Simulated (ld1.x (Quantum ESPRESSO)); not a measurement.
**A TM potential for Yb, from input to tests**

Task: generate the file, and judge it by its errors in other configurations, its logarithmic derivatives, its ghosts and its cutoff.

Method: ld1.x (Quantum ESPRESSO) 7.5, PBE, scalar-relativistic.

**1. Settings**

The settings as typed:

```json
{
 "element": "ytterbium (Yb, Z = 70)",
 "type": "norm-conserving Troullier–Martins (Kleinman–Bylander form)",
 "frozen core": "[Xe]",
 "valence charge": "16",
 "reference configuration": "4f14 5d0 6s0 6p0 (charge +2)",
 "partial waves": "6s (bound, empty): rc 2.15 bohr; 6p (bound, empty): rc 3.00 bohr; 5d (bound, empty): rc 3.00 bohr; 4f (bound): rc 1.10 bohr",
 "local potential": "all-electron potential smoothed inside 2.45 bohr (lloc = -1)",
 "core correction": "a·sin(br)/r model core, default radius (core density twice the valence density)"
}
```

An earlier all-electron run gives the scale for the radii.

All-electron outer shells of the reference configuration (PBE, scalar-relativistic, ld1.x):

```
shell  level (eV)  outermost node (bohr)  outermost maximum (bohr)
   5s      -69.72                   0.58                      1.07
   5p      -42.15                   0.62                      1.24
   4f      -17.63                      –                      0.49
   6s      -15.26                   1.45                      2.90
   5d      -13.38                   0.70                      1.85
   6p      -10.45                   1.75                      3.58
```

**2. The generation run**

Input file Yb.in:

```
 &input
   title='Yb', zed=70., rel=1, dft='PBE', iswitch=3,
   config='[Xe] 4f14 5d0 6s0 6p0',
   nld=4, rlderiv=3.25, eminld=-3.0, emaxld=5.0, deld=0.02
 /
 &inputp
   pseudotype=2, tm=.true., lloc=-1, rcloc=2.45,
   nlcc=.true.,
   file_pseudopw='Yb.UPF', file_wfcaegen='ae.wfc', file_wfcncgen='nc.wfc', file_beta='beta', file_chi='chi'
 /
4
6S  1  0   0.00   0.00  2.15  2.15  0.0
6P  2  1   0.00   0.00  3.00  3.00  0.0
5D  3  2   0.00   0.00  3.00  3.00  0.0
4F  4  3  14.00   0.00  1.10  1.10  0.0
 &test
   configts(1)='4f14 5d0 6s0 6p0'
 /
```

The run is started by

```console
ld1.x < Yb.in > Yb.out
```

Output in Yb.out (without the banner and most projector matrices):

```text
     Program LD1 v.7.5
     --------------------------- All-electron run ----------------------------

     Yb
     scalar relativistic calculation

     atomic number is 70.00
     dft =PBE   lsd =0 sic =0 latt =0  beta=0.20 tr2=1.0E-14
     Exchange-correlation= PBE
                           (   1   4   3   4   0   0   0)
     mesh =1269 r(mesh) =  99.63413 a.u. xmin = -7.00 dx = 0.01250
     1 Ry =  13.60569312 eV, c = 137.03599908

     n l     nl                  e(Ry)          e(Ha)          e(eV)
     1 0     1S 1( 2.00)     -4502.5656     -2251.2828    -61260.5253
     2 0     2S 1( 2.00)      -763.7302      -381.8651    -10391.0783
     2 1     2P 1( 6.00)      -673.1642      -336.5821     -9158.8653
     3 0     3S 1( 2.00)      -172.9687       -86.4843     -2353.3584
     3 1     3P 1( 6.00)      -145.6731       -72.8365     -1981.9833
     4 0     4S 1( 2.00)       -34.8882       -17.4441      -474.6777
     4 1     4P 1( 6.00)       -25.9320       -12.9660      -352.8232
     3 2     3D 1(10.00)      -112.4673       -56.2336     -1530.1955
     5 0     5S 1( 2.00)        -5.1246        -2.5623       -69.7231
     5 1     5P 1( 6.00)        -3.0981        -1.5491       -42.1518
     4 2     4D 1(10.00)       -14.1502        -7.0751      -192.5235
     4 3     4F 1(14.00)        -1.2961        -0.6480       -17.6339
     5 2     5D 1( 0.00)        -0.9834        -0.4917       -13.3801
     6 0     6S 1( 0.00)        -1.1213        -0.5606       -15.2555
     6 1     6P 1( 0.00)        -0.7682        -0.3841       -10.4523

     final scf error:  2.8E-15 reached in  35 iterations

     Etot =  -28118.238054 Ry,  -14059.119027 Ha, -382568.118120 eV

     Ekin =   30646.788537 Ry,   15323.394269 Ha,  416970.800042 eV
     Encl =  -69148.372326 Ry,  -34574.186163 Ha, -940811.533821 eV
     Eh   =   10968.309603 Ry,    5484.154802 Ha,  149231.454542 eV
     Exc  =    -584.963869 Ry,    -292.481934 Ha,   -7958.838884 eV

     normalization and overlap integrals

     s(1S/1S) =  1.000000  <r> =   0.0197  <r2> =    0.0005  r(max) =   0.0123
     s(2S/2S) =  1.000000  <r> =   0.0833  <r2> =    0.0082  r(max) =   0.0708
     s(2P/2P) =  1.000000  <r> =   0.0741  <r2> =    0.0067  r(max) =   0.0572
     s(3S/3S) =  1.000000  <r> =   0.2167  <r2> =    0.0537  r(max) =   0.1997
     s(3P/3P) =  1.000000  <r> =   0.2162  <r2> =    0.0542  r(max) =   0.1972
     s(4S/4S) =  1.000000  <r> =   0.4879  <r2> =    0.2688  r(max) =   0.4557
     s(4P/4P) =  1.000000  <r> =   0.5183  <r2> =    0.3058  r(max) =   0.4790
     s(3D/3D) =  1.000000  <r> =   0.1961  <r2> =    0.0451  r(max) =   0.1595
     s(5S/5S) =  1.000000  <r> =   1.2073  <r2> =    1.6428  r(max) =   1.0661
     s(5P/5P) =  1.000000  <r> =   1.4402  <r2> =    2.3631  r(max) =   1.2386
     s(4D/4D) =  1.000000  <r> =   0.5602  <r2> =    0.3646  r(max) =   0.4912
     s(4F/4F) =  1.000000  <r> =   0.7802  <r2> =    0.8353  r(max) =   0.4851
     s(5D/5D) =  1.000000  <r> =   2.4237  <r2> =    6.9460  r(max) =   1.8478
     s(6S/6S) =  1.000000  <r> =   3.2266  <r2> =   11.6436  r(max) =   2.8980
     s(6P/6P) =  1.000000  <r> =   4.0229  <r2> =   18.1451  r(max) =   3.5841

     ------------------------ End of All-electron run ------------------------

     --------------------- Generating NC pseudopotential ---------------------

      Generating local potential from pseudized AE potential:
      Matching radius rcloc =   2.4500

      Local pseudo, rcloc= 2.463 Estimated cut-off energy=     3.80 Ry

      Computing core charge for nlcc:

       r > 0.60 : true rho core
       r < 0.60 : rho core = a sin(br)/r    a=  92.53  b=   4.16

      Integrated core pseudo-charge :  27.54

      Wfc   6S  rcut= 2.174  Using Troullier-Martins method

      Wfc   6P  rcut= 3.009  Using Troullier-Martins method

      Wfc   5D  rcut= 3.009  Using Troullier-Martins method

      Wfc   4F  rcut= 1.107  Using Troullier-Martins method

     ------------------- End of pseudopotential generation -------------------

     [... the all-electron block is printed once more ...]


     Computing logarithmic derivative in   3.26342
     Computing logarithmic derivative in   3.26342
     Computing the partial wave expansion
     R is outside the sphere for l=    0 j= 0.00
     R is outside the sphere for l=    1 j= 0.00
     R is outside the sphere for l=    2 j= 0.00
     R is outside the sphere for l=    3 j= 0.00

     ---------------------- Testing the pseudopotential ----------------------

     Yb
     scalar relativistic calculation

     atomic number is 70.00   valence charge is 16.00
     dft =PBE   lsd =0 sic =0 latt =0  beta=0.20 tr2=1.0E-14
     mesh =1269 r(mesh) =  99.63413 xmin = -7.00 dx = 0.01250

     n l     nl             e AE (Ry)        e PS (Ry)    De AE-PS (Ry)
     4 3     4F   1(14.00)       -1.29606       -1.29605       -0.00002
     3 2     5D   1( 0.00)       -0.98342       -0.98342        0.00000
     1 0     6S   1( 0.00)       -1.12126       -1.12126       -0.00000
     2 1     6P   1( 0.00)       -0.76823       -0.76823       -0.00000

     eps = 9.9E-16  iter =  7

     Etot =  -28118.238054 Ry,  -14059.119027 Ha, -382568.118120 eV
     Etotps =  -320.476413 Ry,    -160.238207 Ha,   -4360.303734 eV

     Ekin =     542.187997 Ry,     271.093999 Ha,    7376.843507 eV
     Encl =    -491.990278 Ry,    -245.995139 Ha,   -6693.868747 eV
     Ehrt =     227.072911 Ry,     113.536455 Ha,    3089.484338 eV
     Ecxc =    -129.664656 Ry,     -64.832328 Ha,   -1764.177513 eV
     (Ecc =     -78.821037 Ry,     -39.410518 Ha,   -1072.414839 eV)
     Epseu=    -468.082387 Ry,    -234.041194 Ha,   -6368.585319 eV

     ---------------------- End of pseudopotential test ----------------------
```

Run time: 3 s. Hardware: 1 thread of Neoverse-V1, shared host. This counts the later configuration tests of the new file too.

All-electron and pseudo partial waves u(r) = r·R(r), from the program's wave files:

```csv
r (bohr),6p AE,6p PS,4f AE,4f PS
0.150,-0.1088,0.0037,0.3111,0.0536
0.300,0.0889,0.0146,0.9159,0.5256
0.450,0.1514,0.0314,1.1453,1.1693
0.600,0.0129,0.0528,1.1010,1.2813
0.750,-0.1460,0.0767,0.9636,1.0427
0.900,-0.2489,0.1012,0.8152,0.8249
1.050,-0.2865,0.1248,0.6825,0.6825
1.200,-0.2713,0.1468,0.5706,0.5706
1.350,-0.2196,0.1670,0.4781,0.4781
1.500,-0.1454,0.1863,0.4021,0.4021
1.650,-0.0596,0.2062,0.3395,0.3395
1.800,0.0302,0.2283,0.2879,0.2879
1.950,0.1186,0.2544,0.2451,0.2451
2.100,0.2021,0.2858,0.2094,0.2094
2.250,0.2785,0.3233,0.1795,0.1795
2.400,0.3466,0.3661,0.1544,0.1544
2.550,0.4058,0.4120,0.1331,0.1331
2.700,0.4558,0.4569,0.1151,0.1151
2.850,0.4968,0.4969,0.0996,0.0996
3.000,0.5290,0.5290,0.0864,0.0864
3.150,0.5529,0.5529,0.0749,0.0749
3.300,0.5690,0.5690,0.0651,0.0651
3.450,0.5782,0.5782,0.0565,0.0565
3.600,0.5811,0.5811,0.0491,0.0491
3.750,0.5785,0.5785,0.0426,0.0426
3.900,0.5712,0.5712,0.0370,0.0370
```

**3. Transferability test**

Input file Yb.test.in:

```
 &input
   title='Yb', zed=70., rel=1, dft='PBE', iswitch=2,
   config='[Xe] 4f14 5d0 6s0 6p0'
 /
 &test
   file_pseudo='Yb.UPF', nconf=8,
   configts(1)='4f14 5d0 6s0 6p0',
   configts(2)='4f14 5d0 6s2 6p0',
   configts(3)='4f14 5d0 6s1 6p0',
   configts(4)='4f13 5d0 6s0 6p0',
   configts(5)='4f14 5d0 6s0 6p2',
   configts(6)='4f14 5d0 6s1.5 6p0',
   configts(7)='4f13 5d0 6s2 6p0',
   configts(8)='4f12 5d0 6s0 6p0'
 /
```

The run is started by

```console
ld1.x < Yb.test.in > Yb.test.out
```

Yb.test.out, the pseudopotential blocks, each with the warnings that came before it:

```text
     ---------------------- Testing the pseudopotential ----------------------

     Yb
     scalar relativistic calculation

     atomic number is 70.00   valence charge is 16.00
     dft =PBE   lsd =0 sic =0 latt =0  beta=0.20 tr2=1.0E-14
     mesh =1269 r(mesh) =  99.63413 xmin = -7.00 dx = 0.01250

     n l     nl             e AE (Ry)        e PS (Ry)    De AE-PS (Ry)
     4 3     4F   1(14.00)       -1.29606       -1.29605       -0.00002
     3 2     5D   1( 0.00)       -0.98342       -0.98342        0.00000
     1 0     6S   1( 0.00)       -1.12126       -1.12126       -0.00000
     2 1     6P   1( 0.00)       -0.76823       -0.76823       -0.00000

     eps = 5.3E-15  iter =  8

     Etot =  -28118.238053 Ry,  -14059.119027 Ha, -382568.118113 eV
     Etotps =  -320.476414 Ry,    -160.238207 Ha,   -4360.303738 eV

     Ekin =     542.187997 Ry,     271.093998 Ha,    7376.843496 eV
     Encl =    -491.990278 Ry,    -245.995139 Ha,   -6693.868745 eV
     Ehrt =     227.072910 Ry,     113.536455 Ha,    3089.484336 eV
     Ecxc =    -129.664656 Ry,     -64.832328 Ha,   -1764.177513 eV
     (Ecc =     -78.821037 Ry,     -39.410518 Ha,   -1072.414839 eV)
     Epseu=    -468.082387 Ry,    -234.041193 Ha,   -6368.585312 eV

     ---------------------- End of pseudopotential test ----------------------

     BEWARE! Errors in PS-KS equations
     Warning: n=1, l=0 expected 0 nodes, found 1
     Warning: n=2, l=1 expected 0 nodes, found 4
     Warning: n=3, l=2 expected 0 nodes, found 4
     ---------------------- Testing the pseudopotential ----------------------

     Yb
     [...]
     n l     nl             e AE (Ry)        e PS (Ry)    De AE-PS (Ry)
     4 3     4F   1(14.00)       -0.22136       -0.00098       -0.22039  !
     3 2     5D   1( 0.00)       -0.04894       -0.04894        0.00000
     1 0     6S   1( 2.00)       -0.28800       -0.41449        0.12649  !
     2 1     6P   1( 0.00)       -0.08127       -0.08127        0.00000

     eps = 4.7E-15  iter = 36

     Etot =  -28119.618122 Ry,  -14059.809061 Ha, -382586.894904 eV
     Etotps =   -79.663681 Ry,     -39.831841 Ha,   -1083.879598 eV
     dEtot_ae =      -1.380069 Ry
     dEtot_ps =     240.812733 Ry,   Delta E=    -242.192801 Ry

     [...]
     ---------------------- End of pseudopotential test ----------------------

     ---------------------- Testing the pseudopotential ----------------------

     Yb
     [...]
     n l     nl             e AE (Ry)        e PS (Ry)    De AE-PS (Ry)
     4 3     4F   1(14.00)       -0.71593       -0.66711       -0.04882  !
     3 2     5D   1( 0.00)       -0.47471       -0.46036       -0.01435  !
     1 0     6S   1( 1.00)       -0.68165       -0.66941       -0.01224  !
     2 1     6P   1( 0.00)       -0.40642       -0.40509       -0.00134

     eps = 2.6E-15  iter = 25

     Etot =  -28119.138079 Ry,  -14059.569039 Ha, -382580.363581 eV
     Etotps =  -321.372411 Ry,    -160.686206 Ha,   -4372.494404 eV
     dEtot_ae =      -0.900025 Ry
     dEtot_ps =      -0.895997 Ry,   Delta E=      -0.004028 Ry

     [...]
     ---------------------- End of pseudopotential test ----------------------

     ---------------------- Testing the pseudopotential ----------------------

     Yb
     [...]
     n l     nl             e AE (Ry)        e PS (Ry)    De AE-PS (Ry)
     4 3     4F   1(13.00)       -2.64555       -2.89105        0.24550  !
     3 2     5D   1( 0.00)       -1.84198       -1.89987        0.05789  !
     1 0     6S   1( 0.00)       -1.78208       -1.78117       -0.00092
     2 1     6P   1( 0.00)       -1.32428       -1.59919        0.27492  !

     eps = 6.0E-16  iter = 11

     Etot =  -28116.284060 Ry,  -14058.142030 Ha, -382541.532677 eV
     Etotps =  -318.414048 Ry,    -159.207024 Ha,   -4332.243828 eV
     dEtot_ae =       1.953994 Ry
     dEtot_ps =       2.062365 Ry,   Delta E=      -0.108372 Ry

     [...]
     ---------------------- End of pseudopotential test ----------------------

     ---------------------- Testing the pseudopotential ----------------------

     Yb
     [...]
     n l     nl             e AE (Ry)        e PS (Ry)    De AE-PS (Ry)
     4 3     4F   1(14.00)       -0.44305       -0.45581        0.01276  !
     3 2     5D   1( 0.00)       -0.19968       -0.20131        0.00163
     1 0     6S   1( 0.00)       -0.40886       -0.40754       -0.00133
     2 1     6P   1( 2.00)       -0.17232       -0.17321        0.00089

     eps = 3.8E-15  iter = 19

     Etot =  -28119.174089 Ry,  -14059.587045 Ha, -382580.853531 eV
     Etotps =  -321.415222 Ry,    -160.707611 Ha,   -4373.076875 eV
     dEtot_ae =      -0.936036 Ry
     dEtot_ps =      -0.938808 Ry,   Delta E=       0.002772 Ry

     [...]
     ---------------------- End of pseudopotential test ----------------------

     BEWARE! Errors in PS-KS equations
     ---------------------- Testing the pseudopotential ----------------------

     Yb
     [...]
     n l     nl             e AE (Ry)        e PS (Ry)    De AE-PS (Ry)
     4 3     4F   1(14.00)       -0.45670       -0.00896       -0.44773  !
     3 2     5D   1( 0.00)       -0.24924       -0.24924        0.00000
     1 0     6S   1( 1.50)       -0.47802       -0.42849       -0.04952  !
     2 1     6P   1( 0.00)       -0.23627       -0.23627        0.00000

     eps = 9.6E-15  iter = 45

     Etot =  -28119.427341 Ry,  -14059.713670 Ha, -382584.299194 eV
     Etotps =   -79.589258 Ry,     -39.794629 Ha,   -1082.867020 eV
     dEtot_ae =      -1.189287 Ry
     dEtot_ps =     240.887156 Ry,   Delta E=    -242.076443 Ry

     [...]
     ---------------------- End of pseudopotential test ----------------------

     BEWARE! Errors in PS-KS equations
     ---------------------- Testing the pseudopotential ----------------------

     Yb
     [...]
     n l     nl             e AE (Ry)        e PS (Ry)    De AE-PS (Ry)
     4 3     4F   1(13.00)       -1.35653       -1.61359        0.25706  !
     3 2     5D   1( 0.00)       -0.68391       -0.73392        0.05000  !
     1 0     6S   1( 2.00)       -0.80325       -0.81081        0.00756  !
     2 1     6P   1( 0.00)       -0.48045       -0.48659        0.00614  !

     eps = 1.0E-14  iter = 17

     Etot =  -28118.852446 Ry,  -14059.426223 Ha, -382576.477352 eV
     Etotps =  -320.991370 Ry,    -160.495685 Ha,   -4367.310077 eV
     dEtot_ae =      -0.614393 Ry
     dEtot_ps =      -0.514956 Ry,   Delta E=      -0.099436 Ry

     [...]
     ---------------------- End of pseudopotential test ----------------------

     ---------------------- Testing the pseudopotential ----------------------

     Yb
     [...]
     n l     nl             e AE (Ry)        e PS (Ry)    De AE-PS (Ry)
     4 3     4F   1(12.00)       -4.20091       -4.79030        0.58939  !
     3 2     5D   1( 0.00)       -2.82914       -2.97593        0.14679  !
     1 0     6S   1( 0.00)       -2.52617       -2.50128       -0.02489  !
     2 1     6P   1( 0.00)       -1.97182       -1.97182        0.00000

     eps = 3.0E-16  iter =  9

     Etot =  -28112.872967 Ry,  -14056.436484 Ha, -382495.122397 eV
     Etotps =  -314.593893 Ry,    -157.296947 Ha,   -4280.267971 eV
     dEtot_ae =       5.365086 Ry
     dEtot_ps =       5.882520 Ry,   Delta E=      -0.517434 Ry

     [...]
     ---------------------- End of pseudopotential test ----------------------
```

3 tests gave no usable energy difference (4f14 5d0 6s2 6p0; 4f14 5d0 6s1.5 6p0; 4f13 5d0 6s2 6p0).

Excitation and ionisation energies from 4f14 5d0 6s0 6p0, with the error of the potential.

| valence configuration | charge | ΔE all-electron (eV) | error AE − PS (meV) |
| --- | --- | --- | --- |
| 4f14 5d0 6s1 6p0 | +1 | -12.245 | -55 |
| 4f13 5d0 6s0 6p0 | +3 | 26.585 | -1474 |
| 4f14 5d0 6s0 6p2 | 0 | -12.735 | +38 |
| 4f12 5d0 6s0 6p0 | +4 | 72.996 | -7040 |

**4. Scattering by logarithmic derivatives**

Taken from the files of the generation run. The phase is arctan(r·u′/u) with u = r·R, unwrapped, with energies in Ry. A pole is an energy at which the radial function vanishes at the test radius. The pseudo phase is shifted by a multiple of π to meet the all-electron one at the reference energy. Levels narrower than the energy grid can be missing from the poles. The last column is the largest difference on the grid between −1 and +1 Ry.

```tsv
channel	radius (bohr)	reference (Ry)	poles AE	poles PS	window around the reference with phases within 0.05 rad (Ry)	largest difference near zero (rad)
s	3.26	-1.12	0.21	-1.56, 0.38	-1.3 to 1.3	0.033
p	3.26	-0.77	1.35	-0.27, 2.03	-2.7 to -0.6	3.036
d	3.26	-0.98	-0.58, 3.42	-0.58, 3.63	below 0.7	0.072
f	3.26	-1.30	-1.28, 1.87	-1.28, 2.19	below 0.0	0.224
```

Phases (rad) along the scan:

```csv
E (Ry),p AE,p PS,d AE,d PS
-3.00,1.474,1.341,1.353,1.353
-2.52,1.344,1.306,1.318,1.318
-2.04,1.281,1.252,1.256,1.256
-1.56,1.182,1.157,1.091,1.091
-1.08,0.951,0.935,-0.425,-0.424
-0.60,0.081,0.040,-1.562,-1.561
-0.12,-1.065,-2.830,-1.749,-1.745
0.36,-1.376,-4.317,-1.927,-1.915
0.84,-1.497,-4.533,-2.397,-2.325
1.32,-1.567,-4.629,-3.854,-3.706
1.80,-1.620,-4.689,-4.405,-4.361
2.28,-1.672,-4.737,-4.566,-4.542
2.76,-1.735,-4.783,-4.645,-4.627
3.24,-1.838,-4.840,-4.696,-4.680
3.72,-2.095,-4.939,-4.737,-4.720
4.20,-3.233,-5.242,-4.776,-4.755
4.68,-4.254,-6.957,-4.820,-4.792
```

**5. Cutoff and ghost test in a Bessel basis**

This step uses the generator's waves and projectors in a separate script. Basis: spherical Bessel functions vanishing at 20 bohr, q² up to the cutoff; potential fixed at the reference.

All-electron valence levels (Ry): 6s -1.1213, 6p -0.7682, 5d -0.9834, 4f -1.2961. The lowest levels of each channel (Ry) by cutoff; the last column sums, over occupied levels, occupation times the distance from the level at 400 Ry. A positive value at high cutoff is not a bound level.

```csv
cutoff (Ry),s #1,s #2,p #1,d #1,f #1,Σ f·Δε (mRy)
8,-1.1996,-0.7552,-0.7644,-0.8948,-0.2836,14166.7
25,-1.5661,-1.1197,-0.7682,-0.9834,-0.2841,14160.2
50,-1.5686,-1.1209,-0.7682,-0.9834,-0.2842,14159.2
100,-1.5695,-1.1212,-0.7682,-0.9834,-0.2848,14150.6
180,-1.5696,-1.1213,-0.7682,-0.9834,-0.7703,7353.1
400,-1.5696,-1.1213,-0.7682,-0.9834,-1.2955,0.0
```

The sum stays within 10 mRy only somewhere over 300 Ry and within 1 mRy only somewhere over 300 Ry. The sum leaves out empty levels, which can need more. Ghost test: ghost state, bound below the all-electron valence or empty levels of the same l: s at -21.4 eV.

**6. Outcome**

| quantity | value |
| --- | --- |
| cutoffs for 10 and 1 mRy, occupied levels | over 300 Ry and over 300 Ry |
| bound ghosts | s at -21.35 eV |
| largest test error (AE − PS) | -7040 meV, for 4f12 5d0 6s0 6p0 (3 tests unsolved) |
| largest phase difference near zero energy, channels read | 3.036 rad |

What this shows: It has a bound ghost (s), a state that the atom doesn't have, and that rules the file out. By total energies transferability is poor: the largest error is 7040 meV on 73.0 eV, for 4f12 5d0 6s0 6p0. That test lies far up in energy; among those under 40 eV, nearer to bonding, the largest error is 1474 meV. Of the tests 3 gave no usable energy difference, which is a warning in itself. By its cutoff, over 300 Ry for the looser tolerance, it is very hard. Near zero energy the largest phase difference among the channels read is 3.04 rad, in the p channel. A step near π is an extra or missing state, not a misfit of shape. The pseudo curves have poles with no partner nearby in the atom's: s at -1.56 Ry, p at -0.27 Ry.
